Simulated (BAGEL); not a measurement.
# singlet GaHClO+, step by step

We compute the energy (singlet GaHClO+, HF/def2-SVP), then a single-point energy (doublet GaHClO, NEVPT2(3,3)/def2-SVP), then a single-point energy (doublet GaHClO, CASPT2(3,3)/def2-SVP) of ClGaHO. 

The calculation is run with BAGEL 1.2.2.

## 1. The system as given

The species is GaHClO+ (4 atoms), meant as a singlet with charge +1. As SMILES of the parent species, `[O][GaH][Cl]`. One bond was lengthened or shortened from a relaxed shape. That shape belongs to the parent species and isn't relaxed for this state.

Bond lengths: O1–Ga2 1.796 Å, Ga2–Cl3 2.128 Å, Ga2–H4 1.312 Å. Angles: O1–Ga2–Cl3 112.7°, O1–Ga2–H4 122.7°, Cl3–Ga2–H4 124.6°.

## 2. A single-point energy at HF/def2-SVP (density fitting with svp-jkfit) (run 1)

Input file job.json:

```json
{ "bagel" : [

{
  "title" : "molecule",
  "basis" : "svp",
  "df_basis" : "svp-jkfit",
  "angstrom" : "true",
  "geometry" : [
    { "atom" : "O", "xyz" : [      -1.637382,       0.081226,      -0.271374 ] },
    { "atom" : "Ga", "xyz" : [       0.133318,       0.343226,      -0.120374 ] },
    { "atom" : "Cl", "xyz" : [       1.153118,      -1.358374,       0.649626 ] },
    { "atom" : "H", "xyz" : [       0.713700,       1.470500,      -0.455700 ] }
  ]
},

{
  "title" : "hf",
  "charge" : 1
},

{
  "title" : "print",
  "file" : "orbitals.molden",
  "orbitals" : "true"
}

]}
```

Run with:

```sh
$ BAGEL_NUM_THREADS=1 BAGEL job.json > job.out
```

What it wrote:

```text
* using 1 threads per process

  ===============================================================
  ===============================================================

  *** Geometry ***

  { "atom" : "O", "xyz" : [     -3.094204,      0.153495,     -0.512823 ] },
  { "atom" : "Ga", "xyz" : [      0.251935,      0.648603,     -0.227474 ] },
  { "atom" : "Cl", "xyz" : [      2.179077,     -2.566955,      1.227615 ] },
  { "atom" : "H", "xyz" : [      1.348698,      2.778842,     -0.861148 ] },

  Number of auxiliary basis functions:      489

  Since a DF basis is specified, we compute 2- and 3-index integrals:
    o Being stored without compression. Storage requirement is 0.019 GB

  Number of basis functions:       69
  Number of electrons      :       57

    * METHOD: MOLECULE                             0.22

  *** RHF ***

  === Nuclear Repulsion ===
   243.0890642210

      * DIIS with orbital gradients will be used.

  === RHF iteration (svp) ===
      0      -2456.62300612          0.03103670           0.07
      1      -2455.05416138          0.07160378           0.06
      2      -2457.09826986          0.01562341           0.06
      3      -2457.18908931          0.00868680           0.06
      4      -2457.22882624          0.00335153           0.06
      5      -2457.23977073          0.00114217           0.06
      6      -2457.24159058          0.00097596           0.06
      7      -2457.24378572          0.00078016           0.06
      8      -2457.24602543          0.00069363           0.06
      9      -2457.24908651          0.00054583           0.06
[... 25 lines of this table left out ...]
     35      -2457.25232836          0.00000002           0.06
     36      -2457.25232836          0.00000002           0.06
     37      -2457.25232836          0.00000001           0.06
     38      -2457.25232836          0.00000001           0.06
    * SCF iteration converged.

    * Permanent dipole moment:
           (    1.242643,    -1.098998,     0.578553) a.u.

    * METHOD: HF                                   2.57

    * METHOD: PRINT                                0.01

  ===============================================================
```

Run time: 2.9 s. Hardware: 1 thread of Arm Neoverse V1, shared host; peak memory 0.1 GiB.

## 3. Doublet neutral GaHClO: a single-point energy at NEVPT2(3,3)/def2-SVP (density fitting with svp-jkfit) (run 2)

Input file input.json:

```json
{ "bagel" : [

{
  "title" : "molecule",
  "basis" : "svp",
  "df_basis" : "svp-jkfit",
  "angstrom" : true,
  "geometry" : [
    { "atom" : "O", "xyz" : [      -1.637382,       0.081226,      -0.271374 ] },
    { "atom" : "Ga", "xyz" : [       0.133318,       0.343226,      -0.120374 ] },
    { "atom" : "Cl", "xyz" : [       1.153118,      -1.358374,       0.649626 ] },
    { "atom" : "H", "xyz" : [       0.713700,       1.470500,      -0.455700 ] }
  ]
},

{
  "title" : "hf",
  "charge" : 1
},

{
  "title" : "casscf",
  "nstate" : 1,
  "nact" : 3,
  "nclosed" : 27,
  "nspin" : 1,
  "active" : [25, 29, 31],
  "maxiter" : 200,
  "natocc" : true
},

{
  "title" : "nevpt2",
  "nstate" : 1,
  "nact" : 3,
  "nclosed" : 27,
  "nspin" : 1,
  "active" : [25, 29, 31],
  "maxiter" : 200,
  "natocc" : true,
  "ncore" : 15
},

{
  "title" : "print",
  "file" : "orbitals.molden",
  "orbitals" : true
}

]}
```

Run with:

```sh
$ BAGEL_NUM_THREADS=1 BAGEL input.json > input.out
```

What it wrote:

```text
* using 1 threads per process

  ===============================================================
  ===============================================================

  *** Geometry ***

  { "atom" : "O", "xyz" : [     -3.094204,      0.153495,     -0.512823 ] },
  { "atom" : "Ga", "xyz" : [      0.251935,      0.648603,     -0.227474 ] },
  { "atom" : "Cl", "xyz" : [      2.179077,     -2.566955,      1.227615 ] },
  { "atom" : "H", "xyz" : [      1.348698,      2.778842,     -0.861148 ] },

  Number of auxiliary basis functions:      489

  Since a DF basis is specified, we compute 2- and 3-index integrals:
    o Being stored without compression. Storage requirement is 0.019 GB

  Number of basis functions:       69
  Number of electrons      :       57

[... 15 lines left out ...]
    * SCF iteration converged.
[... 1 line left out ...]
    * Permanent dipole moment:
[... 28 lines left out ...]
    * Second-order optimization converged. *
[... 11 lines left out ...]
     * ci vector, state   0, <S^2> = 0.7500
       2a.    -0.9961911216
       .a2    -0.0862072578

    * METHOD: CASSCF                               4.37

    * freezing 15 orbitals

  === DF-NEVPT2 calculation ===

    * 3-index integral transformation done
    * assembly done

      NEVPT2 correlation energy:   -0.4685967999      0.09

          (+0)     -0.3756938616
          (+0)'    -0.0116856695
          (+1)     -0.0212196659
          (+1)'    -0.0000635576
          (+2)     -0.0002301842
          (-1)     -0.0484228874
          (-1)'    -0.0001296376
          (-2)     -0.0111513362

      NEVPT2 total energy:       -2458.2204804271

    * METHOD: NEVPT2                               0.20

    * METHOD: PRINT                                0.01

  ===============================================================
```

Run time: 7.8 s. Hardware: 1 thread of Arm Neoverse V1, shared host; peak memory 0.14 GiB.

## 4. Doublet neutral GaHClO: a single-point energy at CASPT2(3,3)/def2-SVP (density fitting with svp-jkfit) (run 3)

Input file input.json:

```json
{ "bagel": [

{
  "title": "molecule",
  "basis": "svp",
  "df_basis": "svp-jkfit",
  "angstrom": true,
  "geometry": [
    { "atom": "O", "xyz": [      -1.637382,       0.081226,      -0.271374 ] },
    { "atom": "Ga", "xyz": [       0.133318,       0.343226,      -0.120374 ] },
    { "atom": "Cl", "xyz": [       1.153118,      -1.358374,       0.649626 ] },
    { "atom": "H", "xyz": [       0.713700,       1.470500,      -0.455700 ] }
  ]
},

{
  "title": "hf",
  "charge": 1
},

{
  "title": "casscf",
  "nstate": 1,
  "nact": 3,
  "nclosed": 27,
  "nspin": 1,
  "active": [25, 29, 31],
  "maxiter": 200,
  "natocc": true
},

{
  "title": "print",
  "file": "orbitals.molden",
  "orbitals": true
},

{
  "title": "smith",
  "method": "caspt2",
  "ms": true,
  "xms": true,
  "sssr": true,
  "shift": 0.2,
  "shift_imag": true,
  "ncore": 15
}

]}
```

Run with:

```sh
$ BAGEL_NUM_THREADS=1 BAGEL input.json > input.out
```

What it wrote:

```text
* using 1 threads per process

  ===============================================================
  ===============================================================

  *** Geometry ***

  { "atom" : "O", "xyz" : [     -3.094204,      0.153495,     -0.512823 ] },
  { "atom" : "Ga", "xyz" : [      0.251935,      0.648603,     -0.227474 ] },
  { "atom" : "Cl", "xyz" : [      2.179077,     -2.566955,      1.227615 ] },
  { "atom" : "H", "xyz" : [      1.348698,      2.778842,     -0.861148 ] },

  Number of auxiliary basis functions:      489

  Since a DF basis is specified, we compute 2- and 3-index integrals:
    o Being stored without compression. Storage requirement is 0.019 GB

  Number of basis functions:       69
  Number of electrons      :       57

[... 15 lines left out ...]
    * SCF iteration converged.
[... 1 line left out ...]
    * Permanent dipole moment:
[... 28 lines left out ...]
    * Second-order optimization converged. *
[... 11 lines left out ...]
     * ci vector, state   0, <S^2> = 0.7500
[... 16 lines left out ...]
    * Zeroth order energy : state  0       -1.3643827713
[... 4 lines left out ...]
       #      aibj      arbs      arbi      airj      risj      airs      arst      rist         Etot      error   time
[... 10 lines left out ...]
      ------------------------------------------------------------------------------------------------------------------

    * CASPT2 energy : state  0    -2458.2335000852
        w/o shift correction      -2458.2316140306
        reference weight              0.8807757982

    * METHOD: SMITH                                0.49

  ===============================================================
```

Run time: 7.8 s. Hardware: 1 thread of Arm Neoverse V1, shared host; peak memory 0.14 GiB.

## 5. What came out

| quantity | value |
| --- | --- |
| run 1, HF/def2-SVP: total energy | -2457.25233 Eh |
| run 1, HF/def2-SVP: HOMO energy | -18.15 eV |
| run 1, HF/def2-SVP: LUMO energy | -10.52 eV |
| run 1, HF/def2-SVP: HOMO–LUMO gap | 7.63 eV |
| doublet neutral GaHClO, run 2: total energy | -2458.22048 Eh |
| doublet neutral GaHClO, run 3: total energy | -2458.23350 Eh |
